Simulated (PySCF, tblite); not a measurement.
# C6H11F: deprotonation, NMR shifts

Wanted: deprotonation, NMR shifts for C6H11F (`CC/C=C(\F)CC`).

Computed with tblite 0.8.0 and PySCF 2.14.0 and routines of our own; the level stands in each step. Atoms count from 0.

## (1) The system as given

18 atoms, charge 0, multiplicity 1; geometry from: start built from the parent or by distance geometry.

## (2) Relaxing the molecule with GFN2-xTB

What the job is given:

```
{"job": {"kind": "relax", "xc": "GFN2-xTB", "basis": "xTB"}, "charge": 0, "multiplicity": 1}
C     -2.721900     0.537900    -0.232400
C     -1.907700    -0.397600     0.587900
C     -0.545700    -0.669900    -0.023900
C      0.610700    -0.319600     0.507100
F      0.605200     0.262000     1.752000
C      1.933000    -0.606200    -0.117800
C      2.684900     0.693600    -0.426100
H     -3.700200     0.714200     0.252000
H     -2.904900     0.133200    -1.231100
H     -2.257100     1.515000    -0.327400
H     -2.430900    -1.365300     0.710200
H     -1.792600     0.001000     1.619200
H     -0.588600    -1.150700    -0.980500
H      1.835800    -1.183800    -1.042500
H      2.535800    -1.198000     0.576300
H      2.112300     1.313500    -1.094300
H      2.861100     1.276600     0.498700
H      3.653500     0.456700    -0.870700
```

Launch:

```sh
$ OMP_NUM_THREADS=1 python redox_run.py task.json out
```

This one command runs all jobs of the session in turn.

The log of the run:

```text
step      E/eV     max force
  0    -630.38306    1.769
  1    -630.46240    0.529
  2    -630.47698    0.417
  3    -630.49342    0.383
  4    -630.49732    0.312
  5    -630.49957    0.117
  6    -630.50119    0.086
  7    -630.50211    0.076
  8    -630.50273    0.053
  9    -630.50301    0.050
 10    -630.50328    0.048
 11    -630.50357    0.044
 12    -630.50383    0.046
 13    -630.50403    0.037
 14    -630.50424    0.032
 15    -630.50449    0.047
 16    -630.50476    0.049
 17    -630.50502    0.040
 18    -630.50523    0.031
 19    -630.50541    0.030
 20    -630.50557    0.035
 21    -630.50576    0.043
 22    -630.50601    0.043
 23    -630.50632    0.050
 24    -630.50662    0.045
 25    -630.50683    0.039
 26    -630.50699    0.042
 27    -630.50717    0.044
 28    -630.50739    0.051
 29    -630.50759    0.043
 30    -630.50773    0.025
 31    -630.50783    0.026
 32    -630.50792    0.027
 33    -630.50802    0.027
 34    -630.50809    0.020
 35    -630.50814    0.015
 36    -630.50820    0.024
 37    -630.50828    0.032
 38    -630.50837    0.030
 39    -630.50847    0.025
 40    -630.50857    0.025
 41    -630.50869    0.034
 42    -630.50880    0.034
 43    -630.50889    0.020
 44    -630.50895    0.020
 45    -630.50900    0.020
 46    -630.50907    0.027
 47    -630.50912    0.021
 48    -630.50916    0.011
 49    -630.50919    0.013
 50    -630.50922    0.018
 51    -630.50925    0.019
 52    -630.50927    0.012
 53    -630.50929    0.012
 54    -630.50931    0.013
 55    -630.50934    0.015
 56    -630.50936    0.014
 57    -630.50938    0.012
 58    -630.50940    0.014
 59    -630.50943    0.016
 60    -630.50946    0.015
 61    -630.50948    0.010
```

Relaxation path: (not every step is listed)

```csv
step,energy from step 0 (eV),largest force (eV/Å)
0,0.0000,1.7687
1,-0.0793,0.5286
2,-0.0939,0.4173
3,-0.1104,0.3832
4,-0.1143,0.3122
5,-0.1165,0.1168
6,-0.1181,0.0858
7,-0.1191,0.0765
8,-0.1197,0.0534
12,-0.1208,0.0464
16,-0.1217,0.0495
20,-0.1225,0.0354
24,-0.1236,0.0454
28,-0.1243,0.0505
32,-0.1249,0.0266
36,-0.1251,0.0238
40,-0.1255,0.0247
44,-0.1259,0.0199
48,-0.1261,0.0114
52,-0.1262,0.0123
56,-0.1263,0.0140
57,-0.1263,0.0119
58,-0.1263,0.0140
59,-0.1264,0.0157
60,-0.1264,0.0149
61,-0.1264,0.0097
```

Close pairs (by a distance rule), those that changed most:

| bond | before (Å) | after (Å) | change (Å) |
| --- | --- | --- | --- |
| C0–C1 | 1.487 | 1.528 | +0.041 |
| C1–C2 | 1.518 | 1.496 | -0.022 |
| C1–H11 | 1.112 | 1.091 | -0.021 |
| C6–H16 | 1.107 | 1.087 | -0.020 |
| C0–H7 | 1.106 | 1.087 | -0.019 |
| C3–F4 | 1.374 | 1.361 | -0.013 |
| C1–H10 | 1.107 | 1.094 | -0.013 |
| C6–H15 | 1.076 | 1.088 | +0.011 |

The end geometry stands in the next job.

## (3) Harmonic vibrations with GFN2-xTB

What the job is given:

```
{"job": {"kind": "ir", "xc": "GFN2-xTB", "basis": "xTB"}, "charge": 0, "multiplicity": 1}
C     -2.738978     0.553820    -0.240674
C     -1.887802    -0.380851     0.617353
C     -0.567652    -0.647079    -0.034207
C      0.616175    -0.413597     0.507544
F      0.693239     0.096307     1.766966
C      1.963071    -0.630379    -0.103079
C      2.641430     0.704064    -0.419202
H     -3.701431     0.730441     0.233205
H     -2.911661     0.118961    -1.223154
H     -2.235771     1.509410    -0.370313
H     -2.419114    -1.328422     0.748776
H     -1.730513     0.059615     1.602743
H     -0.596971    -1.049439    -1.035429
H      1.852072    -1.222139    -1.011392
H      2.580644    -1.188000     0.605440
H      2.063620     1.257705    -1.155788
H      2.722284     1.307170     0.481976
H      3.639840     0.535050    -0.814075
```

The log of the run:

```text
mode    cm-1     km/mol
  1      41.0      0.20
  2      59.2      1.19
  3     118.6      0.38
  4     173.2      0.77
  5     213.4      0.74
  6     231.7      1.22
  7     273.0      2.33
  8     370.1      1.35
  9     416.6      0.55
 10     523.2      3.54
 11     605.5      2.86
 12     792.9      3.75
 13     817.6      1.80
 14     836.8      3.03
 15     860.3     49.05
 16     954.3     27.55
 17    1004.5     40.93
 18    1057.2      9.31
 19    1071.8      1.92
 20    1077.8     10.33
 21    1090.3      2.16
 22    1152.2      6.08
 23    1185.3     35.91
 24    1228.0      3.41
 25    1243.9      1.14
 26    1277.9     26.76
 27    1316.8      6.00
 28    1341.2      8.01
 29    1408.8      0.73
 30    1410.4      1.10
 31    1462.9      1.97
 32    1476.0      0.41
 33    1497.1      3.96
 34    1500.1      3.96
 35    1501.1      2.81
 36    1504.3      2.58
 37    1751.8     45.33
 38    2946.1     39.66
 39    2972.0     22.05
 40    3001.7      9.99
 41    3007.3     20.72
 42    3029.9     47.21
 43    3036.3     40.37
 44    3038.9     38.70
 45    3040.4     35.93
 46    3042.7     40.25
 47    3046.1     22.94
 48    3090.2     36.31
ZPE 407.321  H(298)-E 433.253  G(298)-E 320.171 kJ/mol  S 379.28 J/(mol K)
```

The strongest bands and the atoms that carry them (share of the mass-weighted mode):

| cm⁻¹ | km/mol | atoms |
| --- | --- | --- |
| 860 | 49.0 | F4 18 %, C2 17 %, H8 13 %, H11 10 % |
| 1004 | 40.9 | H17 26 %, C6 18 %, H13 13 %, C3 12 % |
| 1752 | 45.3 | C3 50 %, C2 45 % |
| 2946 | 39.7 | H10 92 % |
| 3030 | 47.2 | H8 82 % |
| 3036 | 40.4 | H9 66 %, H7 22 % |
| 3039 | 38.7 | H15 83 % |
| 3043 | 40.2 | H17 73 %, H16 15 % |

## (4) Single point (C6H11F): wB97X-D3(BJ)/ma-def2-SVP

Geometry: GFN2-xTB.

The job, as its differences from that of step 3:

```diff
@@ -1,2 +1,2 @@
-{"job": {"kind": "ir", "xc": "GFN2-xTB", "basis": "xTB"}, "charge": 0, "multiplicity": 1}
+{"job": {"kind": "sp", "xc": "wB97X", "basis": "ma-def2-SVP", "d3": "d3bj", "grid": 2}, "charge": 0, "multiplicity": 1}
 C     -2.738978     0.553820    -0.240674
```

The log of the run:

```text
coarse grid: 14424 points
cycle   1  E = -334.9035239273  dE =  9.442e-01  |g| = 4.704e-01  |ddm| = 5.004e+00
cycle   2  E = -334.9192566992  dE = -1.573e-02  |g| = 4.491e-01  |ddm| = 1.075e+00
cycle   3  E = -334.9525761285  dE = -3.332e-02  |g| = 4.842e-02  |ddm| = 5.404e-01
cycle   4  E = -334.9531023562  dE = -5.262e-04  |g| = 1.635e-02  |ddm| = 1.172e-01
cycle   5  E = -334.9531621592  dE = -5.980e-05  |g| = 6.576e-03  |ddm| = 3.918e-02
cycle   6  E = -334.9531720111  dE = -9.852e-06  |g| = 1.117e-03  |ddm| = 1.091e-02
final grid: 137944 points
cycle   7  E = -334.9965828458  dE = -2.323e-05  |g| = 3.337e-03  |ddm| = 5.287e-02
cycle   8  E = -334.9965837502  dE = -9.044e-07  |g| = 2.889e-03  |ddm| = 7.781e-03
cycle   9  E = -334.9965851494  dE = -1.399e-06  |g| = 3.783e-04  |ddm| = 3.036e-03
cycle  10  E = -334.9965851753  dE = -2.585e-08  |g| = 1.449e-04  |ddm| = 6.452e-04
cycle  11  E = -334.9965851809  dE = -5.693e-09  |g| = 2.044e-05  |ddm| = 3.736e-04
converged SCF energy = -334.9965851809
```

It took 23 s on 1 thread of Intel Xeon at 2.70GHz, shared host; peak memory 0.66 GiB.

## (5) Relaxing the molecule with GFN2-xTB

This step treats C6H10F−, `C/C=C(/F)[CH-]CC`.

What the job is given:

```
{"job": {"kind": "relax", "xc": "GFN2-xTB", "basis": "xTB"}, "charge": -1, "multiplicity": 1}
C     -2.722700     0.547700    -0.246000
C     -1.898500    -0.372200     0.594300
C     -0.550200    -0.654700    -0.031000
C      0.613700    -0.399000     0.486900
F      0.690000     0.092500     1.778300
C      1.952100    -0.632100    -0.111900
C      2.641900     0.709900    -0.430200
H     -3.690000     0.739500     0.238200
H     -2.902700     0.112100    -1.224400
H     -2.245100     1.506700    -0.365000
H     -2.426000    -1.332400     0.741900
H     -1.739000     0.052900     1.602600
H     -0.608100    -1.047100    -1.018800
H      2.588100    -1.189900     0.596600
H      2.056100     1.274600    -1.155300
H      2.715900     1.309100     0.503000
H      3.641000     0.541200    -0.811100
```

The log of the run:

```text
step      E/eV     max force
  0    -619.33977    3.573
  1    -619.51789    2.230
  2    -619.61275    1.010
  3    -619.66625    0.745
  4    -619.71797    0.802
  5    -619.77274    1.273
  6    -619.81847    1.130
  7    -619.95531    1.250
  8    -619.98775    0.674
  9    -620.02290    0.360
 10    -620.03634    0.365
 11    -620.05395    0.255
 12    -620.06203    0.177
 13    -620.06813    0.178
 14    -620.07234    0.175
 15    -620.07690    0.160
 16    -620.08058    0.126
 17    -620.08338    0.096
 18    -620.08524    0.089
 19    -620.08653    0.088
 20    -620.08758    0.084
 21    -620.08859    0.076
 22    -620.08952    0.094
 23    -620.09030    0.080
 24    -620.09096    0.077
 25    -620.09168    0.066
 26    -620.09254    0.090
 27    -620.09341    0.095
 28    -620.09418    0.075
 29    -620.09494    0.070
 30    -620.09595    0.092
 31    -620.09747    0.134
 32    -620.09939    0.142
 33    -620.10126    0.117
 34    -620.10311    0.103
 35    -620.10536    0.128
 36    -620.10770    0.136
 37    -620.10968    0.134
 38    -620.11125    0.105
 39    -620.11278    0.093
 40    -620.11459    0.111
 41    -620.11657    0.105
 42    -620.11819    0.078
 43    -620.11973    0.100
 44    -620.12008    0.203
 45    -620.12401    0.151
 46    -620.12671    0.123
 47    -620.13298    0.112
 48    -620.13518    0.118
 49    -620.13782    0.130
 50    -620.14154    0.142
 51    -620.14566    0.155
 52    -620.15046    0.168
 53    -620.15524    0.180
 54    -620.15975    0.160
 55    -620.16372    0.149
 56    -620.16798    0.124
 57    -620.17204    0.115
 58    -620.17539    0.143
 59    -620.17993    0.156
 60    -620.18559    0.190
 61    -620.19492    0.278
 62    -620.21754    0.430
 63    -620.16071    1.262
 64    -620.23893    0.500
 65    -620.25475    0.426
 66    -620.29319    0.300
 67    -620.30865    0.585
 68    -620.32261    0.248
 69    -620.33241    0.242
 70    -620.34662    0.273
 71    -620.35258    0.254
 72    -620.36515    0.180
 73    -620.37341    0.290
 74    -620.38134    0.252
 75    -620.38525    0.173
 76    -620.38791    0.137
 77    -620.38979    0.148
 78    -620.39368    0.186
 79    -620.39789    0.216
 80    -620.40393    0.196
 81    -620.40980    0.210
 82    -620.41524    0.246
 83    -620.42151    0.289
 84    -620.43015    0.303
 85    -620.44004    0.250
 86    -620.44830    0.184
 87    -620.45410    0.196
 88    -620.45929    0.170
 89    -620.46384    0.137
 90    -620.46601    0.240
 91    -620.47007    0.142
 92    -620.47232    0.123
 93    -620.47468    0.116
 94    -620.47691    0.109
 95    -620.47917    0.085
 96    -620.48098    0.097
 97    -620.48210    0.104
 98    -620.48306    0.103
 99    -620.48448    0.096
100    -620.48711    0.124
101    -620.48943    0.118
102    -620.49189    0.136
103    -620.49423    0.155
104    -620.49653    0.194
105    -620.49944    0.150
106    -620.50315    0.129
107    -620.50602    0.119
108    -620.50881    0.119
109    -620.51282    0.137
110    -620.51415    0.276
111    -620.51787    0.143
112    -620.51977    0.166
113    -620.52247    0.116
114    -620.52525    0.110
115    -620.52774    0.110
116    -620.52903    0.186
117    -620.53123    0.131
118    -620.53286    0.083
119    -620.53462    0.104
120    -620.53641    0.088
121    -620.53779    0.079
122    -620.53927    0.082
123    -620.54037    0.081
124    -620.54101    0.107
125    -620.54147    0.090
126    -620.54225    0.061
127    -620.54307    0.076
128    -620.54371    0.055
129    -620.54408    0.050
130    -620.54433    0.050
131    -620.54457    0.054
132    -620.54480    0.055
133    -620.54499    0.039
134    -620.54513    0.024
135    -620.54524    0.024
136    -620.54536    0.029
137    -620.54552    0.033
138    -620.54572    0.029
139    -620.54594    0.031
140    -620.54615    0.026
141    -620.54630    0.019
142    -620.54640    0.023
143    -620.54649    0.027
144    -620.54662    0.031
145    -620.54683    0.033
146    -620.54711    0.037
147    -620.54743    0.044
148    -620.54773    0.048
149    -620.54804    0.050
150    -620.54845    0.052
151    -620.54899    0.051
152    -620.54964    0.064
153    -620.55030    0.072
154    -620.55099    0.065
155    -620.55168    0.062
156    -620.55234    0.065
157    -620.55286    0.065
158    -620.55331    0.065
159    -620.55375    0.054
160    -620.55431    0.041
161    -620.55476    0.044
162    -620.55510    0.051
163    -620.55530    0.026
164    -620.55541    0.019
165    -620.55546    0.016
166    -620.55550    0.019
167    -620.55553    0.011
168    -620.55556    0.010
169    -620.55558    0.012
170    -620.55562    0.014
171    -620.55565    0.015
172    -620.55567    0.013
173    -620.55570    0.012
174    -620.55574    0.014
175    -620.55577    0.015
176    -620.55582    0.017
177    -620.55589    0.021
178    -620.55598    0.020
179    -620.55609    0.023
180    -620.55621    0.022
181    -620.55632    0.023
182    -620.55638    0.016
183    -620.55641    0.010
```

Along the way: (not every step is listed)

```csv
step,energy from step 0 (eV),largest force (eV/Å)
0,0.0000,3.5727
1,-0.1781,2.2304
2,-0.2730,1.0103
3,-0.3265,0.7454
4,-0.3782,0.8016
5,-0.4330,1.2727
6,-0.4787,1.1302
7,-0.6155,1.2501
8,-0.6480,0.6743
25,-0.7519,0.0661
42,-0.7784,0.0775
59,-0.8402,0.1562
76,-1.0481,0.1368
93,-1.1349,0.1156
110,-1.1744,0.2758
127,-1.2033,0.0763
144,-1.2068,0.0306
161,-1.2150,0.0436
178,-1.2162,0.0199
179,-1.2163,0.0231
180,-1.2164,0.0224
181,-1.2165,0.0228
182,-1.2166,0.0162
183,-1.2166,0.0099
```

Close pairs (by a distance rule), those that changed most:

| bond | before (Å) | after (Å) | change (Å) |
| --- | --- | --- | --- |
| C3–C5 | 1.485 | 1.373 | -0.112 |
| C2–C3 | 1.299 | 1.376 | +0.077 |
| C0–C1 | 1.494 | 1.545 | +0.051 |
| C5–C6 | 1.542 | 1.496 | -0.046 |
| C3–F4 | 1.384 | 1.408 | +0.024 |
| C6–H16 | 1.082 | 1.106 | +0.023 |
| C5–H13 | 1.103 | 1.082 | -0.022 |
| C1–C2 | 1.513 | 1.494 | -0.019 |

The next job starts from the end point, and lists it.

## (6) Infrared spectrum with GFN2-xTB

What the job is given:

```
{"job": {"kind": "ir", "xc": "GFN2-xTB", "basis": "xTB"}, "charge": -1, "multiplicity": 1}
C     -2.663452     0.628758    -0.010916
C     -1.830129    -0.648217     0.236361
C     -0.381840    -0.495998    -0.096440
C      0.584774    -0.148999     0.819190
F      0.185241    -0.228956     2.167158
C      1.891691     0.245682     0.672776
C      2.552052     0.363526    -0.664186
H     -3.717085     0.479732     0.243880
H     -2.600609     0.922476    -1.058985
H     -2.271432     1.444355     0.593584
H     -2.282115    -1.457307    -0.361374
H     -1.937319    -0.920707     1.290482
H     -0.131111    -0.406754    -1.145145
H      2.529393     0.277626     1.546038
H      1.880730     0.838270    -1.385713
H      3.458922     0.972896    -0.596019
H      2.848702    -0.607546    -1.102426
```

The log of the run:

```text
mode    cm-1     km/mol
  1      49.0      0.93
  2      66.7      4.28
  3      97.2      0.44
  4     169.2      6.25
  5     179.2      1.06
  6     226.3      0.67
  7     281.4      1.07
  8     365.5     30.56
  9     414.0     84.03
 10     463.3      2.04
 11     510.3     14.28
 12     539.6      1.22
 13     567.3      2.89
 14     761.9     14.16
 15     828.0     45.12
 16     923.0     28.97
 17    1004.7     20.80
 18    1009.9     29.78
 19    1043.6      7.75
 20    1053.4     14.00
 21    1110.4     20.38
 22    1142.2     14.01
 23    1203.4     28.35
 24    1253.9     11.47
 25    1292.1    100.81
 26    1331.5     29.29
 27    1384.8      1.96
 28    1401.2     61.84
 29    1439.0     13.31
 30    1492.8      6.12
 31    1508.4     18.35
 32    1510.6      1.03
 33    1517.8      2.09
 34    1535.2      1.86
 35    1694.6    646.13
 36    2737.6    240.06
 37    2812.3    216.23
 38    2923.6    143.10
 39    2926.5    162.79
 40    2930.9    107.90
 41    2945.8     76.45
 42    2992.4     76.14
 43    3020.3     48.56
 44    3026.8    168.24
 45    3029.8    177.30
ZPE 363.170  H(298)-E 390.199  G(298)-E 275.357 kJ/mol  S 385.18 J/(mol K)
```

Which atoms move in the most intense modes:

| cm⁻¹ | km/mol | atoms |
| --- | --- | --- |
| 1695 | 646.1 | C3 56 %, C2 20 %, C5 19 % |
| 2738 | 240.1 | H16 91 % |
| 2812 | 216.2 | H10 93 % |
| 2924 | 143.1 | H15 54 %, H14 35 % |
| 2926 | 162.8 | H7 85 % |
| 2931 | 107.9 | H14 53 %, H15 39 % |
| 3027 | 168.2 | H13 92 % |
| 3030 | 177.3 | H12 92 % |

## (7) Single point (C6H10F−, C/C=C(/F)[CH-]CC): wB97X-D3(BJ)/ma-def2-SVP

Geometry: GFN2-xTB.

The job, as its differences from that of step 6:

```diff
@@ -1,2 +1,2 @@
-{"job": {"kind": "ir", "xc": "GFN2-xTB", "basis": "xTB"}, "charge": -1, "multiplicity": 1}
+{"job": {"kind": "sp", "xc": "wB97X", "basis": "ma-def2-SVP", "d3": "d3bj", "grid": 2}, "charge": -1, "multiplicity": 1}
 C     -2.663452     0.628758    -0.010916
```

The log of the run:

```text
coarse grid: 13808 points
cycle   1  E = -334.2411488966  dE =  8.644e-01  |g| = 5.542e-01  |ddm| = 5.405e+00
cycle   2  E = -334.2820552580  dE = -4.091e-02  |g| = 4.690e-01  |ddm| = 2.054e+00
cycle   3  E = -334.3216265492  dE = -3.957e-02  |g| = 6.032e-02  |ddm| = 7.020e-01
cycle   4  E = -334.3223017640  dE = -6.752e-04  |g| = 3.317e-02  |ddm| = 2.429e-01
cycle   5  E = -334.3225724579  dE = -2.707e-04  |g| = 5.323e-03  |ddm| = 1.344e-01
cycle   6  E = -334.3225870830  dE = -1.463e-05  |g| = 1.831e-03  |ddm| = 6.557e-02
cycle   7  E = -334.3225897859  dE = -2.703e-06  |g| = 8.218e-04  |ddm| = 3.812e-02
final grid: 132576 points
cycle   8  E = -334.3671608060  dE = -2.369e-05  |g| = 3.370e-03  |ddm| = 7.756e-02
cycle   9  E = -334.3671621655  dE = -1.359e-06  |g| = 2.795e-03  |ddm| = 1.559e-02
cycle  10  E = -334.3671635980  dE = -1.432e-06  |g| = 3.909e-04  |ddm| = 4.123e-03
cycle  11  E = -334.3671636618  dE = -6.389e-08  |g| = 2.168e-04  |ddm| = 4.492e-03
cycle  12  E = -334.3671636917  dE = -2.984e-08  |g| = 5.584e-05  |ddm| = 3.786e-03
cycle  13  E = -334.3671637027  dE = -1.097e-08  |g| = 2.430e-05  |ddm| = 3.960e-03
cycle  14  E = -334.3671637042  dE = -1.560e-09  |g| = 1.068e-05  |ddm| = 1.634e-03
converged SCF energy = -334.3671637042
```

Wall time 25 s (1 thread of Intel Xeon at 2.70GHz, shared host); peak memory 0.68 GiB.

## (8) Single point (C6H11F): wB97X-D3(BJ)/ma-def2-SVP in benzonitrile

Geometry: GFN2-xTB.

What the job is given:

```
{"job": {"kind": "sp", "xc": "wB97X", "basis": "ma-def2-SVP", "d3": "d3bj", "grid": 2, "solvent": "benzonitrile"}, "charge": 0, "multiplicity": 1}
C     -2.738978     0.553820    -0.240674
C     -1.887802    -0.380851     0.617353
C     -0.567652    -0.647079    -0.034207
C      0.616175    -0.413597     0.507544
F      0.693239     0.096307     1.766966
C      1.963071    -0.630379    -0.103079
C      2.641430     0.704064    -0.419202
H     -3.701431     0.730441     0.233205
H     -2.911661     0.118961    -1.223154
H     -2.235771     1.509410    -0.370313
H     -2.419114    -1.328422     0.748776
H     -1.730513     0.059615     1.602743
H     -0.596971    -1.049439    -1.035429
H      1.852072    -1.222139    -1.011392
H      2.580644    -1.188000     0.605440
H      2.063620     1.257705    -1.155788
H      2.722284     1.307170     0.481976
H      3.639840     0.535050    -0.814075
```

The log of the run:

```text
final grid: 137944 points
cycle   1  E = -335.0003286038  dE = -3.778e-04  |g| = 1.194e-02  |ddm| = 2.348e-01
cycle   2  E = -335.0003592819  dE = -3.068e-05  |g| = 9.247e-03  |ddm| = 6.591e-02
cycle   3  E = -335.0003746403  dE = -1.536e-05  |g| = 2.168e-03  |ddm| = 1.294e-02
cycle   4  E = -335.0003764183  dE = -1.778e-06  |g| = 6.879e-04  |ddm| = 1.254e-02
cycle   5  E = -335.0003766040  dE = -1.857e-07  |g| = 1.480e-04  |ddm| = 3.720e-03
cycle   6  E = -335.0003766136  dE = -9.599e-09  |g| = 6.705e-05  |ddm| = 6.249e-04
converged SCF energy = -335.0003766136
```

Wall time 24 s (1 thread of Intel Xeon at 2.70GHz, shared host); peak memory 0.87 GiB.

(Continued in part 2 of 4.)
